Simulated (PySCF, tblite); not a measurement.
**C₈H₁₃FN+, a complex of two parts: infrared bands, interaction energy and NMR shifts**

Aim: the infrared bands, interaction energy and NMR shifts of `Fc1ccccc1` with `C[NH2+]C`.

Computed with tblite 0.8.0 and PySCF 2.14.0; each step states its level. No surroundings beyond the atoms listed, unless a continuum is named. Atoms count from 0, parts from 1.

## (1) The system as given

23 atoms, charge 1, multiplicity 1; geometry: rigid parts in contact. Parts: 1 = atoms 0–11, `Fc1ccccc1`, charge 0; 2 = atoms 12–22, `C[NH2+]C`, charge 1.

## (2) Bringing the parts together with GFN2-xTB

Job settings and geometry (Å):

```
{"job": {"kind": "dock", "xc": "GFN2-xTB", "basis": "xTB"}, "charge": 1, "multiplicity": 1, "parts": [{"atoms": "0-11", "charge": 0, "multiplicity": 1}, {"atoms": "12-22", "charge": 1, "multiplicity": 1}]}
F      2.674448    -0.276161     0.045607
C      1.331157    -0.137088     0.022032
C      0.541878    -1.272249     0.009466
C     -0.833638    -1.120996    -0.014451
C     -1.397338     0.144216    -0.022846
C     -0.587553     1.268010    -0.009309
C      0.790142     1.135393     0.011827
H      1.004402    -2.246645     0.018147
H     -1.465432    -1.996231    -0.025944
H     -2.471136     0.253744    -0.039790
H     -1.028951     2.253216    -0.015350
H      1.442021     1.994791     0.020612
C      5.342776    -1.606400    -0.150031
N      5.349294    -0.426114    -1.038918
C      6.107062    -0.653220    -2.286850
H      6.363102    -1.869862     0.122712
H      4.777998    -1.399341     0.756704
H      4.887539    -2.452572    -0.661112
H      4.380185    -0.175764    -1.274079
H      5.760148     0.371088    -0.536354
H      6.091611     0.238113    -2.910456
H      7.141046    -0.899527    -2.053300
H      5.667804    -1.479784    -2.842085
```

Level: GFN2-xTB search for minima from random contacts, gas phase.

Launch:

```sh
$ OMP_NUM_THREADS=1 python cluster_run.py task.json out
```

One launch serves the whole session: the jobs run in the order shown.

The program printed:

```text
step      E/eV     max force
  0    -842.72829    1.115
  1    -842.74322    0.276
  2    -842.74542    0.150
  3    -842.74692    0.139
  4    -842.74914    0.157
  5    -842.75070    0.119
  6    -842.75200    0.107
  7    -842.75292    0.087
  8    -842.75384    0.081
  9    -842.75471    0.074
 10    -842.75552    0.066
 11    -842.75639    0.078
 12    -842.75755    0.093
 13    -842.75888    0.086
 14    -842.76005    0.071
 15    -842.76095    0.060
 16    -842.76186    0.078
 17    -842.76301    0.088
 18    -842.76434    0.082
 19    -842.76552    0.080
 20    -842.76650    0.066
 21    -842.76756    0.087
 22    -842.76896    0.097
 23    -842.77051    0.102
 24    -842.77193    0.096
 25    -842.77328    0.087
 26    -842.77476    0.108
 27    -842.77647    0.110
 28    -842.77832    0.097
 29    -842.78021    0.092
 30    -842.78207    0.099
 31    -842.78373    0.091
 32    -842.78497    0.065
 33    -842.78589    0.062
 34    -842.78671    0.069
 35    -842.78745    0.055
 36    -842.78807    0.052
 37    -842.78853    0.043
 38    -842.78889    0.043
 39    -842.78923    0.037
 40    -842.78958    0.034
 41    -842.78990    0.043
 42    -842.79022    0.039
 43    -842.79060    0.047
 44    -842.79110    0.054
 45    -842.79169    0.049
 46    -842.79224    0.057
 47    -842.79265    0.050
 48    -842.79290    0.075
 49    -842.79331    0.042
 50    -842.79374    0.035
 51    -842.79405    0.033
 52    -842.79429    0.030
 53    -842.79458    0.039
 54    -842.79487    0.032
 55    -842.79506    0.022
 56    -842.79516    0.020
 57    -842.79524    0.018
 58    -842.79534    0.022
 59    -842.79546    0.022
 60    -842.79560    0.030
 61    -842.79574    0.030
 62    -842.79586    0.020
 63    -842.79594    0.018
 64    -842.79600    0.017
 65    -842.79607    0.016
 66    -842.79616    0.021
 67    -842.79627    0.020
 68    -842.79636    0.014

distinct minima (kcal/mol above the lowest): 0.00 0.25 0.47
binding energy -12.892 kcal/mol
```

Along the way: (not every step is listed)

| step | energy from step 0 (eV) | largest force (eV/Å) |
| --- | --- | --- |
| 0 | 0.0000 | 1.1159 |
| 2 | -0.0171 | 0.1497 |
| 4 | -0.0208 | 0.1572 |
| 6 | -0.0237 | 0.1070 |
| 8 | -0.0255 | 0.0803 |
| 10 | -0.0272 | 0.0663 |
| 12 | -0.0293 | 0.0931 |
| 14 | -0.0318 | 0.0713 |
| 16 | -0.0336 | 0.0783 |
| 20 | -0.0382 | 0.0655 |
| 24 | -0.0436 | 0.0961 |
| 28 | -0.0500 | 0.0967 |
| 32 | -0.0567 | 0.0654 |
| 36 | -0.0598 | 0.0515 |
| 40 | -0.0613 | 0.0342 |
| 44 | -0.0628 | 0.0539 |
| 48 | -0.0646 | 0.0753 |
| 52 | -0.0660 | 0.0296 |
| 56 | -0.0669 | 0.0201 |
| 58 | -0.0670 | 0.0212 |
| 60 | -0.0673 | 0.0291 |
| 62 | -0.0676 | 0.0193 |
| 64 | -0.0677 | 0.0165 |
| 66 | -0.0679 | 0.0211 |
| 68 | -0.0681 | 0.0136 |

Close pairs (by a distance rule), those that changed most:

| bond | before (Å) | after (Å) | change (Å) |
| --- | --- | --- | --- |
| F0–C1 | 1.351 | 1.386 | +0.035 |
| N13–H18 | 1.028 | 1.033 | +0.005 |
| C1–C6 | 1.383 | 1.378 | -0.005 |
| C1–C2 | 1.383 | 1.378 | -0.004 |
| N13–C14 | 1.478 | 1.475 | -0.003 |
| C12–N13 | 1.478 | 1.475 | -0.002 |
| C5–C6 | 1.384 | 1.386 | +0.002 |
| N13–H19 | 1.028 | 1.026 | -0.002 |

Contacts between the parts in the structure taken on (a selection, picked against the atoms' radii; other short pairs can be missing):

| atoms | distance (Å) | kind (by distance and angle) | angle (°) |
| --- | --- | --- | --- |
| H18···F0 | 1.85 | hydrogen bond | 165 |

Minima and a leading contact of each: 0.00 kcal/mol, H18···F0 1.85 Å (hydrogen bond); 0.25 kcal/mol, H18···F0 1.92 Å (hydrogen bond); 0.47 kcal/mol, F0···H19 2.28 Å (inside the van der Waals sum).

## (3) Infrared spectrum: GFN2-xTB

Job settings and geometry (Å):

```
{"job": {"kind": "ir", "xc": "GFN2-xTB", "basis": "xTB"}, "charge": 1, "multiplicity": 1, "parts": [{"atoms": "0-11", "charge": 0, "multiplicity": 1}, {"atoms": "12-22", "charge": 1, "multiplicity": 1}]}
F      2.603107    -0.088061    -0.578745
C      1.240707    -0.005004    -0.337405
C      0.527316    -1.178892    -0.224359
C     -0.833860    -1.090122     0.018446
C     -1.441098     0.148758     0.141406
C     -0.694973     1.309789     0.021308
C      0.667736     1.243001    -0.221804
H      1.021478    -2.132588    -0.323027
H     -1.416220    -1.992809     0.111370
H     -2.501304     0.208905     0.331169
H     -1.170786     2.272630     0.116800
H      1.269327     2.132914    -0.318407
C      5.591389    -1.759121    -0.057523
N      5.415731    -0.529499    -0.853158
C      6.000557    -0.629915    -2.203460
H      6.649487    -1.962149     0.094769
H      5.106786    -1.653060     0.910396
H      5.145228    -2.602509    -0.580434
H      4.404382    -0.330720    -0.927567
H      5.840064     0.260215    -0.353246
H      5.853888     0.298253    -2.751071
H      7.067755    -0.834619    -2.137471
H      5.521867    -1.438778    -2.751758
```

Method: GFN2-xTB harmonic vibrations, gas phase.

The program printed:

```text
mode    cm-1     km/mol
  1      -8.4      0.43
  2      19.8      0.21
  3      25.1      2.09
  4      36.3     10.47
  5      53.0      7.03
  6     127.9     39.47
  7     195.2      0.00
  8     226.2      1.93
  9     265.8      6.26
 10     370.2      7.51
 11     376.2      0.00
 12     379.8      1.06
 13     463.7      0.00
 14     488.3     29.48
 15     585.4      0.55
 16     645.7      0.16
 17     760.1     57.54
 18     780.6     95.98
 19     821.1     41.35
 20     866.0      0.01
 21     897.8      0.78
 22     926.5      0.00
 23     933.7      4.46
 24     936.9      0.00
 25     974.6      7.92
 26     980.1     34.38
 27    1007.8     31.85
 28    1069.9      0.10
 29    1105.9      3.90
 30    1109.2      4.30
 31    1155.3     93.44
 32    1177.5      0.08
 33    1185.9     31.98
 34    1187.8     12.27
 35    1201.8      0.77
 36    1238.6      3.87
 37    1263.8      0.08
 38    1314.7     95.43
 39    1323.9      0.43
 40    1412.8     12.61
 41    1416.3     29.29
 42    1438.7      0.26
 43    1446.3      0.58
 44    1451.9     22.43
 45    1455.7    123.23
 46    1456.9     45.38
 47    1457.9     29.11
 48    1462.3      6.20
 49    1584.7     16.63
 50    1608.3      8.05
 51    3058.2      8.24
 52    3062.9      7.46
 53    3063.9      0.39
 54    3065.7      0.50
 55    3068.3      1.10
 56    3070.0      0.58
 57    3100.9      2.21
 58    3102.8      2.66
 59    3107.0     14.99
 60    3113.7     26.26
 61    3118.1      7.77
 62    3142.0    595.72
 63    3236.5     33.02
```

The strongest bands and the atoms that carry them:

| cm⁻¹ | km/mol | atoms |
| --- | --- | --- |
| 760 | 57.5 | H9 20 %, H8 15 %, H10 15 %, H7 13 % |
| 781 | 96.0 | F0 29 %, C3 18 %, C5 18 %, C4 11 % |
| 1155 | 93.4 | C1 30 %, H7 18 %, H11 18 % |
| 1315 | 95.4 | H19 33 %, H18 29 %, N13 23 % |
| 1456 | 123.2 | H18 13 %, H19 12 % |
| 3142 | 595.7 | H18 91 % |

Strongest bands of the parts alone (cm⁻¹, km/mol): part 1: 762 (55), 1225 (105), 1470 (63); part 2: 1304 (82), 1453 (56), 1457 (65).

On forming the cluster at 298.15 K and 1 atm (harmonic, kcal/mol): zero-point energy +0.31, all enthalpy terms beyond the electronic energy +0.56, −TΔS +9.89. 1 imaginary mode is left out of these sums, so they are rough.

## (4) Interaction energy: PBE0-D3(BJ)/def2-SVP

The job, as its differences from that of step 3:

```diff
@@ -1,2 +1,2 @@
-{"job": {"kind": "ir", "xc": "GFN2-xTB", "basis": "xTB"}, "charge": 1, "multiplicity": 1, "parts": [{"atoms": "0-11", "charge": 0, "multiplicity": 1}, {"atoms": "12-22", "charge": 1, "multiplicity": 1}]}
+{"job": {"kind": "inter", "xc": "PBE0", "basis": "def2-SVP", "disp": "d3bj", "pairs": false}, "charge": 1, "multiplicity": 1, "parts": [{"atoms": "0-11", "charge": 0, "multiplicity": 1}, {"atoms": "12-22", "charge": 1, "multiplicity": 1}]}
 F      2.603107    -0.088061    -0.578745
```

Method: PBE0-D3(BJ)/def2-SVP interaction energy, counterpoise and uncorrected, gas phase.

The program printed:

```text
part 1, own basis, geometry of the cluster
coarse grid: 10704 points
cycle   1  E = -330.7698421118  dE =  1.140e+00  |g| = 5.027e-01  |ddm| = 4.405e+00
cycle   2  E = -330.7371770235  dE =  3.267e-02  |g| = 6.673e-01  |ddm| = 1.185e+00
cycle   3  E = -330.8198435114  dE = -8.267e-02  |g| = 8.756e-02  |ddm| = 6.547e-01
cycle   4  E = -330.8216700906  dE = -1.827e-03  |g| = 3.180e-02  |ddm| = 1.282e-01
cycle   5  E = -330.8219243289  dE = -2.542e-04  |g| = 1.044e-02  |ddm| = 4.310e-02
cycle   6  E = -330.8219509863  dE = -2.666e-05  |g| = 2.403e-03  |ddm| = 1.430e-02
cycle   7  E = -330.8219523814  dE = -1.395e-06  |g| = 6.048e-04  |ddm| = 3.133e-03
final grid: 105712 points
cycle   8  E = -330.8701778481  dE = -2.192e-05  |g| = 7.902e-03  |ddm| = 2.954e-02
cycle   9  E = -330.8701682050  dE =  9.643e-06  |g| = 1.092e-02  |ddm| = 1.967e-02
cycle  10  E = -330.8701925746  dE = -2.437e-05  |g| = 1.060e-03  |ddm| = 1.159e-02
cycle  11  E = -330.8701928014  dE = -2.267e-07  |g| = 1.335e-04  |ddm| = 1.265e-03
cycle  12  E = -330.8701928046  dE = -3.256e-09  |g| = 2.361e-05  |ddm| = 1.908e-04
cycle  13  E = -330.8701928047  dE = -5.582e-11  |g| = 1.807e-05  |ddm| = 4.199e-05
converged SCF energy = -330.8701928047

part 2, own basis, geometry of the cluster
coarse grid: 8200 points
cycle   1  E = -135.2294826940  dE =  3.807e-01  |g| = 2.888e-01  |ddm| = 2.883e+00
cycle   2  E = -135.2292049447  dE =  2.777e-04  |g| = 3.307e-01  |ddm| = 5.741e-01
cycle   3  E = -135.2518459763  dE = -2.264e-02  |g| = 3.336e-02  |ddm| = 2.273e-01
cycle   4  E = -135.2520682847  dE = -2.223e-04  |g| = 7.171e-03  |ddm| = 3.094e-02
cycle   5  E = -135.2520789568  dE = -1.067e-05  |g| = 2.926e-03  |ddm| = 8.107e-03
cycle   6  E = -135.2520811017  dE = -2.145e-06  |g| = 2.106e-04  |ddm| = 2.647e-03
final grid: 76384 points
cycle   7  E = -135.2658697416  dE = -2.349e-05  |g| = 6.803e-03  |ddm| = 1.795e-02
cycle   8  E = -135.2658686645  dE =  1.077e-06  |g| = 7.219e-03  |ddm| = 1.131e-02
cycle   9  E = -135.2658814132  dE = -1.275e-05  |g| = 5.301e-04  |ddm| = 5.811e-03
cycle  10  E = -135.2658814677  dE = -5.446e-08  |g| = 1.458e-04  |ddm| = 4.208e-04
cycle  11  E = -135.2658814719  dE = -4.220e-09  |g| = 1.759e-05  |ddm| = 1.040e-04
cycle  12  E = -135.2658814720  dE = -7.162e-11  |g| = 2.057e-06  |ddm| = 1.783e-05
converged SCF energy = -135.2658814720

part 1, own basis, relaxed alone
coarse grid: 10704 points
cycle   1  E = -330.7745312087  dE =  1.175e+00  |g| = 4.927e-01  |ddm| = 4.390e+00
cycle   2  E = -330.7475327681  dE =  2.700e-02  |g| = 6.300e-01  |ddm| = 1.123e+00
cycle   3  E = -330.8228733549  dE = -7.534e-02  |g| = 8.648e-02  |ddm| = 6.089e-01
cycle   4  E = -330.8246852900  dE = -1.812e-03  |g| = 3.263e-02  |ddm| = 1.307e-01
cycle   5  E = -330.8249591086  dE = -2.738e-04  |g| = 9.971e-03  |ddm| = 4.365e-02
cycle   6  E = -330.8249829297  dE = -2.382e-05  |g| = 2.291e-03  |ddm| = 1.355e-02
cycle   7  E = -330.8249841668  dE = -1.237e-06  |g| = 5.362e-04  |ddm| = 2.954e-03
final grid: 105712 points
cycle   8  E = -330.8720540335  dE = -2.221e-05  |g| = 7.164e-03  |ddm| = 3.126e-02
cycle   9  E = -330.8720479016  dE =  6.132e-06  |g| = 9.375e-03  |ddm| = 1.755e-02
cycle  10  E = -330.8720667423  dE = -1.884e-05  |g| = 1.056e-03  |ddm| = 1.022e-02
cycle  11  E = -330.8720669566  dE = -2.143e-07  |g| = 1.296e-04  |ddm| = 1.282e-03
cycle  12  E = -330.8720669596  dE = -2.955e-09  |g| = 3.638e-05  |ddm| = 2.047e-04
cycle  13  E = -330.8720669597  dE = -1.437e-10  |g| = 2.919e-05  |ddm| = 7.064e-05
converged SCF energy = -330.8720669597

part 2, own basis, relaxed alone
coarse grid: 8200 points
cycle   1  E = -135.2300507956  dE =  3.768e-01  |g| = 2.885e-01  |ddm| = 2.882e+00
cycle   2  E = -135.2296038104  dE =  4.470e-04  |g| = 3.316e-01  |ddm| = 5.740e-01
cycle   3  E = -135.2523797464  dE = -2.278e-02  |g| = 3.302e-02  |ddm| = 2.277e-01
cycle   4  E = -135.2525978896  dE = -2.181e-04  |g| = 6.976e-03  |ddm| = 3.062e-02
cycle   5  E = -135.2526079626  dE = -1.007e-05  |g| = 2.872e-03  |ddm| = 7.940e-03
cycle   6  E = -135.2526100295  dE = -2.067e-06  |g| = 2.126e-04  |ddm| = 2.597e-03
final grid: 76384 points
cycle   7  E = -135.2659452757  dE = -2.322e-05  |g| = 6.824e-03  |ddm| = 1.760e-02
cycle   8  E = -135.2659442682  dE =  1.008e-06  |g| = 7.201e-03  |ddm| = 1.127e-02
cycle   9  E = -135.2659570061  dE = -1.274e-05  |g| = 5.068e-04  |ddm| = 5.821e-03
cycle  10  E = -135.2659570553  dE = -4.922e-08  |g| = 1.455e-04  |ddm| = 4.056e-04
cycle  11  E = -135.2659570595  dE = -4.211e-09  |g| = 1.683e-05  |ddm| = 1.020e-04
cycle  12  E = -135.2659570596  dE = -6.378e-11  |g| = 1.977e-06  |ddm| = 1.694e-05
converged SCF energy = -135.2659570596

cluster
final grid: 182096 points
cycle   1  E = -466.1548926811  dE = -1.035e-02  |g| = 9.000e-02  |ddm| = 6.691e-01
cycle   2  E = -466.1511224038  dE =  3.770e-03  |g| = 1.515e-01  |ddm| = 3.275e-01
cycle   3  E = -466.1573029883  dE = -6.181e-03  |g| = 1.061e-02  |ddm| = 1.755e-01
cycle   4  E = -466.1573178693  dE = -1.488e-05  |g| = 5.991e-03  |ddm| = 1.499e-02
cycle   5  E = -466.1573259221  dE = -8.053e-06  |g| = 7.624e-04  |ddm| = 6.631e-03
cycle   6  E = -466.1573260882  dE = -1.661e-07  |g| = 1.714e-04  |ddm| = 1.327e-03
cycle   7  E = -466.1573260942  dE = -5.927e-09  |g| = 5.929e-05  |ddm| = 1.815e-04
cycle   8  E = -466.1573260950  dE = -8.132e-10  |g| = 1.314e-05  |ddm| = 6.007e-05
converged SCF energy = -466.1573260950

part 1 in the basis of the cluster
final grid: 182096 points
cycle   1  E = -330.8724277871  dE = -2.236e-03  |g| = 1.051e-02  |ddm| = 2.671e-01
cycle   2  E = -330.8724336782  dE = -5.891e-06  |g| = 1.229e-02  |ddm| = 2.977e-02
cycle   3  E = -330.8724593003  dE = -2.562e-05  |g| = 1.781e-03  |ddm| = 1.422e-02
cycle   4  E = -330.8724598222  dE = -5.219e-07  |g| = 7.407e-04  |ddm| = 2.505e-03
cycle   5  E = -330.8724599669  dE = -1.447e-07  |g| = 1.541e-04  |ddm| = 9.101e-04
cycle   6  E = -330.8724599736  dE = -6.708e-09  |g| = 2.812e-05  |ddm| = 1.975e-04
cycle   7  E = -330.8724599738  dE = -1.910e-10  |g| = 6.208e-06  |ddm| = 3.999e-05
converged SCF energy = -330.8724599738

part 2 in the basis of the cluster
final grid: 182096 points
cycle   1  E = -135.2660058197  dE = -1.238e-04  |g| = 6.579e-04  |ddm| = 6.670e-02
cycle   2  E = -135.2660059826  dE = -1.629e-07  |g| = 2.150e-04  |ddm| = 1.810e-03
cycle   3  E = -135.2660059841  dE = -1.478e-09  |g| = 2.046e-04  |ddm| = 2.972e-04
cycle   4  E = -135.2660059928  dE = -8.687e-09  |g| = 1.782e-05  |ddm| = 1.381e-04
cycle   5  E = -135.2660059928  dE = -7.097e-11  |g| = 2.806e-06  |ddm| = 1.558e-05
converged SCF energy = -135.2660059928

Interaction energy (kcal/mol)
  counterpoise      -12.807
  uncorrected       -14.309
  dispersion part    -0.973
  deformation         1.228
  binding           -11.580

Decomposition of the uncorrected value (kcal/mol)
  electrostatic      -8.966
  Pauli               3.653
  orbital            -8.023
  dispersion         -0.973

Charge of each part in the cluster: 0.024 0.976
```

Run time: 27 s. Hardware: 1 thread of AMD EPYC 9R45, shared host; peak memory 0.61 GiB.

Contacts at this geometry (a selection, picked against the atoms' radii; other short pairs can be missing):

| atoms | distance (Å) | kind (by distance and angle) | angle (°) |
| --- | --- | --- | --- |
| H18···F0 | 1.85 | hydrogen bond | 165 |

The decomposition goes in steps from the parts' own densities: electrostatics between them unchanged, then the rise on making their orbitals orthogonal (called Pauli here; it holds the exchange-correlation between the parts too, so it can be small or negative at long range), then orbital relaxation, then the dispersion term. Charges of the parts share the cluster's density out in proportion to the parts' own densities.

The SCF energies in the log hold no dispersion term; the tabulated energies do.

The parts:

| part | SMILES | deformation (kcal/mol) | HOMO alone (eV) | charge in the cluster (e) |
| --- | --- | --- | --- | --- |
| 1 | Fc1ccccc1 | 1.18 | -7.20 | 0.024 |
| 2 | C[NH2+]C | 0.05 | -16.62 | 0.976 |

[end of part 1 of 3]
